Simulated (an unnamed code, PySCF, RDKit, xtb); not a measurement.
# CH3MgSSi+: a search for the lowest isomer, part 2 of 2

Given the formula CH3MgSSi+ (charge +1) and nothing else, which arrangement of the atoms is the most stable in the gas at 298.15 K, and what are its properties?

xtb, the unnamed code and PySCF; isolated molecules. The steps go on from the part before.

## 12. Putting it together

Energies in kcal/mol from c550a; G adds the thermal terms to the CCSD(T)/def2-TZVP energy. The columns left of the relaxed level are at the tight-binding geometries.

```csv
label,SMILES,spin,GFN2-xTB,HF/STO-3G,r2SCAN-D4/def2-SVP,PBE0-D3(BJ)/def2-SVP,HF/def2-TZVP,MP2/def2-TZVP,CCSD(T)/def2-TZVP,G,share at equilibrium,T1
c550a,[CH2]1[Mg][S][SiH]1 ‡,singlet,0.0,0.0,0.0,0.0,0.0,0.0,0.0,0.0,100.0 %,0.014
c483a,[CH3][Si]([Mg])[S] ‡,singlet,-14.5,32.9,20.7,11.7,19.5,17.7,15.7,16.4,< 0.1 %,0.018
c209a,[CH3][Mg][Si]#[S+],singlet,-8.9,18.1,24.9,24.9,26.6,25.9,22.7,22.9,< 0.1 %,0.017
```

‡ marks the bonded skeleton alone, with all bonds drawn single: no Lewis structure was assigned that passes a check against the bond lengths.

Lowest found: c550a, `[CH2]1[Mg][S][SiH]1` ‡, a singlet of point group Cs. Bond lengths: C1–Mg2 2.123 Å, Mg2–S3 2.453 Å, C1–Si4 1.829 Å, S3–Si4 2.036 Å, C1–H5 1.105 Å, C1–H6 1.105 Å, Si4–H7 1.485 Å. Some angles: C1–Mg2–S3 88.3°, Mg2–C1–Si4 86.5°, Mg2–S3–Si4 73.8°, C1–Si4–S3 111.4°, Mg2–C1–H5 118.2°, Mg2–C1–H6 118.2°, Si4–C1–H5 112.8°, Si4–C1–H6 112.8°, C1–Si4–H7 129.8°, S3–Si4–H7 118.7°.

```xyz
7

C    -1.2784    0.7655   -1.0567
Mg   -1.5822    2.7557   -1.7319
S     0.2977    2.4392   -3.2763
Si    0.0974    0.6865   -2.2599
H    -0.9455    0.6133   -0.0137
H    -2.0685    0.0194   -1.2588
H     1.0287   -0.4280   -2.5685
```

‡ marks the bonded skeleton alone, with all bonds drawn single: no Lewis structure was assigned that passes a check against the bond lengths.

## 13. Density, orbitals and dipole (PBE0/def2-TZVPD)

input.yaml

```yaml
crystal:
  periodic: [false, false, false]
  atoms:
    - {symbol: C, position_ang: [-1.278431, 0.765530, -1.056743]}
    - {symbol: Mg, position_ang: [-1.582250, 2.755700, -1.731878]}
    - {symbol: S, position_ang: [0.297677, 2.439236, -3.276260]}
    - {symbol: Si, position_ang: [0.097411, 0.686531, -2.259940]}
    - {symbol: H, position_ang: [-0.945526, 0.613334, -0.013720]}
    - {symbol: H, position_ang: [-2.068541, 0.019360, -1.258822]}
    - {symbol: H, position_ang: [1.028700, -0.428029, -2.568471]}
basis:
  gaussian:
    orbitals: def2-TZVPD
total_charge: 1
hamiltonian:
  xc: {name: PBE0}
output: {forces: true, orbitals: {seedname: orbitals}}
```

On the command line:

```
$ dft run input.yaml --threads 2 --pin off --max-ram 4350MiB --events-out events.jsonl --progress --plain --runs-dir runs
```

Log, shortened:

```text
Warning: RAYON_NUM_THREADS=2 ignored (pool sized by the plan → 2); use --threads N
Functional definition: PBE0
  name "PBE0"
[...]
1246 factors; their error is unknown
[...]
mean field -25227.19215548 eV, -927.0822121088 hartree, gradient 1.9e-5 eV, S^2 0.000000; 0 other end points of the search recorded, 0 dependent functions left out
[...]
reference -25227.19220717 eV, -927.0822140086 hartree; 25, 25 occupied and 163, 163 virtual orbitals, 1246 factors
[...]
Atom 2 at     0.297677     2.439236    -3.276260 Å, force    -0.209531    -0.241190     0.303918 eV/Å
Atom 3 at     0.097411     0.686531    -2.259940 Å, force    -0.153916     0.418523    -0.060668 eV/Å
Atom 4 at    -0.945526     0.613334    -0.013720 Å, force    -0.079725     0.048760    -0.305239 eV/Å
Atom 5 at    -2.068541     0.019360    -1.258822 Å, force     0.233037     0.214188     0.041551 eV/Å
Atom 6 at     1.028700    -0.428029    -2.568471 Å, force    -0.077407     0.066286     0.038194 eV/Å
Dipole moment:    -0.871787     0.473572     0.560317 e Å
```

Run time: 6.9 s. Hardware: 2 threads of Intel Xeon at 2.70GHz, shared host.

## 14. Frequencies after a tight-binding relaxation (GFN2-xTB)

start.xyz

```xyz
7
c550a
C     -1.278431     0.765530    -1.056743
Mg    -1.582250     2.755700    -1.731878
S      0.297677     2.439236    -3.276260
Si     0.097411     0.686531    -2.259940
H     -0.945526     0.613334    -0.013720
H     -2.068541     0.019360    -1.258822
H      1.028700    -0.428029    -2.568471
```

On the command line:

```
$ xtb start.xyz --gfn 2 --ohess tight --chrg 1
```

Log, shortened:

```text
[...]
         ::                     SUMMARY                     ::
         :::::::::::::::::::::::::::::::::::::::::::::::::::::
         :: total energy              -8.761762308088 Eh    ::
         :: gradient norm              0.000107181736 Eh/a0 ::
         :: HOMO-LUMO gap              1.846178276970 eV    ::
         ::.................................................::
         :: SCC energy                -8.834893940873 Eh    ::
         :: -> isotropic ES            0.140026355851 Eh    ::
         :: -> anisotropic ES         -0.010536382627 Eh    ::
         :: -> anisotropic XC         -0.007070866184 Eh    ::
         :: -> dispersion             -0.004101943208 Eh    ::
         :: repulsion energy           0.073131632786 Eh    ::
         :: add. restraining           0.000000000000 Eh    ::
         :: total charge               1.000000000000 e     ::
         :::::::::::::::::::::::::::::::::::::::::::::::::::::
[...]
          | TOTAL ENERGY               -8.761762308073 Eh   |
          | TOTAL ENTHALPY             -8.721077641218 Eh   |
          | TOTAL FREE ENERGY          -8.758036523566 Eh   |
          | GRADIENT NORM               0.000107457674 Eh/α |
[...]
```

## 15. Electronic excitations (TD-PBE0/def2-SVPD)

An in-house driver calls PySCF's response routines at TD-PBE0/def2-SVPD; it has no typed input.

Log:

```text
coarse grid: 7824 points
cycle   1  E = -926.5738061765  dE =  5.956e-01  |g| = 4.517e-01  |ddm| = 3.292e+00
cycle   2  E = -926.5233182838  dE =  5.049e-02  |g| = 6.024e-01  |ddm| = 1.595e+00
cycle   3  E = -926.6404152150  dE = -1.171e-01  |g| = 4.315e-02  |ddm| = 9.054e-01
cycle   4  E = -926.6408803435  dE = -4.651e-04  |g| = 2.738e-02  |ddm| = 1.385e-01
cycle   5  E = -926.6411336864  dE = -2.533e-04  |g| = 9.197e-03  |ddm| = 5.277e-02
cycle   6  E = -926.6411619412  dE = -2.825e-05  |g| = 1.751e-03  |ddm| = 1.482e-02
cycle   7  E = -926.6411630002  dE = -1.059e-06  |g| = 3.097e-04  |ddm| = 3.791e-03
final grid: 62528 points
cycle   8  E = -926.7346374783  dE = -5.056e-06  |g| = 5.727e-03  |ddm| = 3.148e-02
cycle   9  E = -926.7346150855  dE =  2.239e-05  |g| = 9.956e-03  |ddm| = 2.027e-02
cycle  10  E = -926.7346474270  dE = -3.234e-05  |g| = 4.530e-04  |ddm| = 1.353e-02
cycle  11  E = -926.7346475005  dE = -7.353e-08  |g| = 1.592e-04  |ddm| = 9.591e-04
cycle  12  E = -926.7346475090  dE = -8.493e-09  |g| = 3.784e-05  |ddm| = 2.821e-04
cycle  13  E = -926.7346475095  dE = -4.361e-10  |g| = 1.110e-05  |ddm| = 6.642e-05
converged SCF energy = -926.7346475095

Static polarisability (au): isotropic 73.706, principal 52.860 77.270 90.986

Singlet excitations
state   eV       nm        f      main configurations
  1   3.7726    328.6   0.01790   H->L 0.94
  2   3.7842    327.6   0.00018   H->L+1 0.99
  3   4.2879    289.1   0.00614   H-1->L 0.99
  4   4.6386    267.3   0.00005   H-2->L+1 0.99
  5   4.8932    253.4   0.15116   H-2->L 0.88
  6   5.2463    236.3   0.19408   H-1->L+1 0.82
  7   5.7388    216.0   0.00103   H-3->L+1 0.86, H->L+2 0.13
  8   5.8004    213.8   0.02489   H-3->L 0.92

Triplet excitations (Tamm-Dancoff, eV): 3.0955 3.6095 3.6263
```

The roots found:

```csv
excited state,energy (eV),strength
1,3.773,0.0179
2,3.784,0.0002
3,4.288,0.0061
4,4.639,0.0001
5,4.893,0.1512
6,5.246,0.1941
7,5.739,0.0010
8,5.800,0.0249
```

## 16. NMR shieldings (GIAO PBE0/pcSseg-1)

An in-house driver calls PySCF's response routines at GIAO PBE0/pcSseg-1; it has no typed input.

Log:

```text
coarse grid: 7824 points
cycle   1  E = -926.8887842914  dE =  6.337e-01  |g| = 4.807e-01  |ddm| = 2.760e+00
cycle   2  E = -926.8288381688  dE =  5.995e-02  |g| = 6.638e-01  |ddm| = 1.390e+00
cycle   3  E = -926.9613825045  dE = -1.325e-01  |g| = 5.837e-02  |ddm| = 8.212e-01
cycle   4  E = -926.9620299549  dE = -6.475e-04  |g| = 3.576e-02  |ddm| = 1.219e-01
cycle   5  E = -926.9624159305  dE = -3.860e-04  |g| = 1.170e-02  |ddm| = 5.766e-02
cycle   6  E = -926.9624587983  dE = -4.287e-05  |g| = 1.409e-03  |ddm| = 1.592e-02
cycle   7  E = -926.9624593261  dE = -5.278e-07  |g| = 4.118e-04  |ddm| = 2.428e-03
final grid: 62528 points
cycle   8  E = -926.9886805483  dE = -6.623e-06  |g| = 6.158e-03  |ddm| = 1.501e-02
cycle   9  E = -926.9886586283  dE =  2.192e-05  |g| = 1.018e-02  |ddm| = 1.777e-02
cycle  10  E = -926.9886900782  dE = -3.145e-05  |g| = 8.335e-04  |ddm| = 1.270e-02
cycle  11  E = -926.9886902842  dE = -2.059e-07  |g| = 1.796e-04  |ddm| = 1.203e-03
cycle  12  E = -926.9886902930  dE = -8.868e-09  |g| = 5.431e-05  |ddm| = 2.697e-04
cycle  13  E = -926.9886902938  dE = -8.149e-10  |g| = 1.056e-05  |ddm| = 6.556e-05
converged SCF energy = -926.9886902938

GIAO shielding tensors (ppm)
atom      isotropic    diamagn.    paramagn.     s11        s22        s33       span
  0 C      142.728     254.770    -112.041     71.540    151.151    205.494    133.954
  1 Mg     525.543     706.867    -181.324    466.081    477.112    633.436    167.355
  2 S      217.474    1057.252    -839.778   -185.820    360.383    477.858    663.677
  3 Si      64.230     878.374    -814.144   -174.988     61.788    305.890    480.878
  4 H       28.330      30.541      -2.211     23.608     26.008     35.374     11.765
  5 H       28.330      28.628      -0.298     23.608     26.007     35.375     11.767
  6 H       22.582      25.707      -3.124     19.859     20.173     27.714      7.855
```

Isotropic shieldings (absolute, not shifts):

```csv
atoms,shielding (ppm)
C1,142.7
Mg2,525.5
S3,217.5
Si4,64.2
H5,28.33
H6,28.33
H7,22.58
```

## 17. One electron fewer at the same geometry (PBE0/def2-TZVPD)

input.yaml

```yaml
basis:
  gaussian:
    orbitals: def2-TZVPD
crystal:
  periodic: [false, false, false]
  atoms:
    - symbol: C
      position_ang: [-1.278431, 0.765530, -1.056743]
    - symbol: Mg
      position_ang: [-1.582250, 2.755700, -1.731878]
    - symbol: S
      position_ang: [0.297677, 2.439236, -3.276260]
    - symbol: Si
      position_ang: [0.097411, 0.686531, -2.259940]
    - symbol: H
      position_ang: [-0.945526, 0.613334, -0.013720]
    - symbol: H
      position_ang: [-2.068541, 0.019360, -1.258822]
    - symbol: H
      position_ang: [1.028700, -0.428029, -2.568471]
total_charge: 2
magnetization:
  spin_polarized: true
  initial_magnetization: 1
hamiltonian:
  xc: pbe0
```

On the command line:

```
$ dft run input.yaml --threads 2 --pin off --max-ram 4350MiB --events-out events.jsonl --progress --plain --runs-dir runs
```

Log, shortened:

```text
Warning: RAYON_NUM_THREADS=2 ignored (pool sized by the plan → 2); use --threads N
Functional definition: PBE0
  name "PBE0"
[...]
1246 factors; their error is unknown
[...]
mean field -25213.16260541 eV, -926.5666356534 hartree, gradient 1.7e-5 eV, S^2 0.762455; 4 other end points of the search recorded, 0 dependent functions left out
reference -25213.16265071 eV, -926.5666373180 hartree; 25, 24 occupied and 163, 164 virtual orbitals, 1246 factors
Total energy: -25213.16265071 eV, -926.5666373180 hartree
```

It took 17 s on 2 threads of Intel Xeon at 2.70GHz, shared host; peak memory 0.64 GiB.

Difference from the parent: 14.03 eV.

## 18. One electron more at the same geometry (PBE0/def2-TZVPD)

input.yaml

```yaml
basis:
  gaussian:
    orbitals: def2-TZVPD
crystal:
  periodic: [false, false, false]
  atoms:
    - {symbol: C, position_ang: [-1.278431, 0.765530, -1.056743]}
    - {symbol: Mg, position_ang: [-1.582250, 2.755700, -1.731878]}
    - {symbol: S, position_ang: [0.297677, 2.439236, -3.276260]}
    - {symbol: Si, position_ang: [0.097411, 0.686531, -2.259940]}
    - {symbol: H, position_ang: [-0.945526, 0.613334, -0.013720]}
    - {symbol: H, position_ang: [-2.068541, 0.019360, -1.258822]}
    - {symbol: H, position_ang: [1.028700, -0.428029, -2.568471]}
magnetization:
  spin_polarized: true
  initial_magnetization: 1
hamiltonian:
  xc: {name: PBE0}
scf:
  lower_state_search: "off"
```

On the command line:

```
$ dft run input.yaml --threads 2 --pin off --max-ram 4350MiB --events-out events.jsonl --progress --plain --runs-dir runs
```

Log, shortened:

```text
Warning: RAYON_NUM_THREADS=2 ignored (pool sized by the plan → 2); use --threads N
Functional definition: PBE0
  name "PBE0"
[...]
1246 factors; their error is unknown
[...]
mean field -25232.98409331 eV, -927.2950618981 hartree, gradient 7.5e-6 eV, S^2 0.750778; 0 other end points of the search recorded, 0 dependent functions left out
reference -25232.98413782 eV, -927.2950635340 hartree; 26, 25 occupied and 162, 163 virtual orbitals, 1246 factors
Total energy: -25232.98413782 eV, -927.2950635340 hartree
Checks for a lower state left out: stability, starts, cluster_reference, orbital_swaps, neighbouring_geometries, increment
```

Run time: 7.2 s. Hardware: 2 threads of Intel Xeon at 2.70GHz, shared host.

Parent less the species with the added electron: 5.79 eV.

## 19. The triplet at the same geometry (PBE0/def2-TZVPD)

input.yaml: that of step 18 with these lines changed.

```diff
@@ -1,4 +1 @@
-basis:
-  gaussian:
-    orbitals: def2-TZVPD
 crystal:
@@ -13,8 +10,6 @@
     - {symbol: H, position_ang: [1.028700, -0.428029, -2.568471]}
-magnetization:
-  spin_polarized: true
-  initial_magnetization: 1
-hamiltonian:
-  xc: {name: PBE0}
-scf:
-  lower_state_search: "off"
+basis:
+  gaussian: {orbitals: def2-TZVPD}
+magnetization: {spin_polarized: true, initial_magnetization: 2}
+total_charge: 1
+hamiltonian: {xc: {name: PBE0}}
```

On the command line:

```
$ dft run input.yaml --threads 2 --pin off --max-ram 4350MiB --events-out events.jsonl --progress --plain --runs-dir runs
```

Log, shortened:

```text
Warning: RAYON_NUM_THREADS=2 ignored (pool sized by the plan → 2); use --threads N
Functional definition: PBE0
  name "PBE0"
[...]
1246 factors; their error is unknown
[...]
mean field -25223.92965984 eV, -926.9623176057 hartree, gradient 1.5e-5 eV, S^2 2.007922; 14 other end points of the search recorded, 0 dependent functions left out
reference -25223.92970210 eV, -926.9623191586 hartree; 26, 24 occupied and 162, 164 virtual orbitals, 1246 factors
Total energy: -25223.92970210 eV, -926.9623191586 hartree
```

It took 40 s on 2 threads of Intel Xeon at 2.70GHz, shared host; peak memory 0.67 GiB.

It lies 3.26 eV above the singlet.

## 20. Stability of the closed-shell solution (PBE0/def2-SVP)

input.xyz

```xyz
7
CH3MgSSi
C     -1.278431     0.765530    -1.056743
Mg    -1.582250     2.755700    -1.731878
S      0.297677     2.439236    -3.276260
Si     0.097411     0.686531    -2.259940
H     -0.945526     0.613334    -0.013720
H     -2.068541     0.019360    -1.258822
H      1.028700    -0.428029    -2.568471
```

input.py

```python
from pyscf import gto, dft

mol = gto.M(
    atom='input.xyz',
    charge=1,
    max_memory=3100,
    verbose=3,
    basis='def2-svp',
)

calc0 = dft.RKS(mol)
calc0.xc = 'pbe0'
calc0 = calc0.density_fit(auxbasis='def2-universal-jkfit')
calc0.grids.level = 3
calc0.max_cycle = 100
calc0.kernel()
if not calc0.converged:
    calc0 = calc0.newton().run(calc0.mo_coeff, calc0.mo_occ)

etot = calc0.e_tot
print(f'total energy: {etot:.8f} hartree')
mo_i, mo_e, stable_i, stable_e = calc0.stability(internal=True, external=True, return_status=True)
print('stable: internal', stable_i, 'external', stable_e)
```

On the command line:

```
$ OMP_NUM_THREADS=2 python input.py
```

Log:

```text
converged SCF energy = -926.724323154923
total energy: -926.72432315 hartree
<class 'pyscf.df.df_jk.DFRKS'> wavefunction is stable in the internal stability analysis
<class 'pyscf.df.df_jk.DFRKS'> wavefunction is stable in the real -> complex stability analysis
<class 'pyscf.df.df_jk.DFRKS'> wavefunction is stable in the RHF/RKS -> UHF/UKS stability analysis
stable: internal True external True
```

## 21. Summary of results

This closing draws on all 2 parts.

| quantity | value |
| --- | --- |
| lowest structure found | [CH2]1[Mg][S][SiH]1 ‡, singlet, Cs |
| next finalist | [CH3][Si]([Mg])[S] ‡, singlet, 16.4 kcal/mol higher in G |
| share at equilibrium, among the finalists | 100.0 % |
| funnel | 83 starts, 59 minima at GFN2-xTB, 15 screening runs, 5 rescued, 3 relaxed, 3 ranked |
| harmonic wavenumbers, lowest and highest (PBE0-D3(BJ)/def2-SVP) | 48 and 3141 cm⁻¹ |
| rotational constants, same geometry | 0.1627, 0.1354, 0.07494 cm⁻¹ |
| HOMO energy (PBE0/def2-TZVPD) | -12.07 eV |
| LUMO energy (PBE0/def2-TZVPD) | -7.28 eV |
| HOMO–LUMO gap (PBE0/def2-TZVPD) | 4.80 eV |
| lowest excitation (TD-PBE0/def2-SVPD) | 3.77 eV (f = 0.018) |
| strongest of the states computed, same level | 5.25 eV (f = 0.194) |
| lowest triplet excitation, same level, Tamm-Dancoff | 3.10 eV |
| vertical ionisation energy | 14.03 eV |
| vertical recombination energy (electron added) | 5.79 eV |
| vertical triplet less singlet | +3.26 eV |

What this shows: The lowest structure found is `[CH2]1[Mg][S][SiH]1` ‡. Among the finalists first place is clear (16.4 kcal/mol); structures outside the list aren't covered. HF/STO-3G, r2SCAN-D4/def2-SVP, PBE0-D3(BJ)/def2-SVP, HF/def2-TZVP and MP2/def2-TZVP already put its bonding pattern lowest among the structures in one piece; GFN2-xTB favours the singlet [CH3][Si]([Mg])[S] ‡. Lowest found is not proven lowest: the search is finite, and each finalist counts with one conformer. Patterns outside the rules of the enumeration were met only by chance. Bonds to the alkali or alkaline-earth atom are largely ionic, and its place along soft bends is ill-defined.

‡ marks the bonded skeleton alone, with all bonds drawn single: no Lewis structure was assigned that passes a check against the bond lengths.
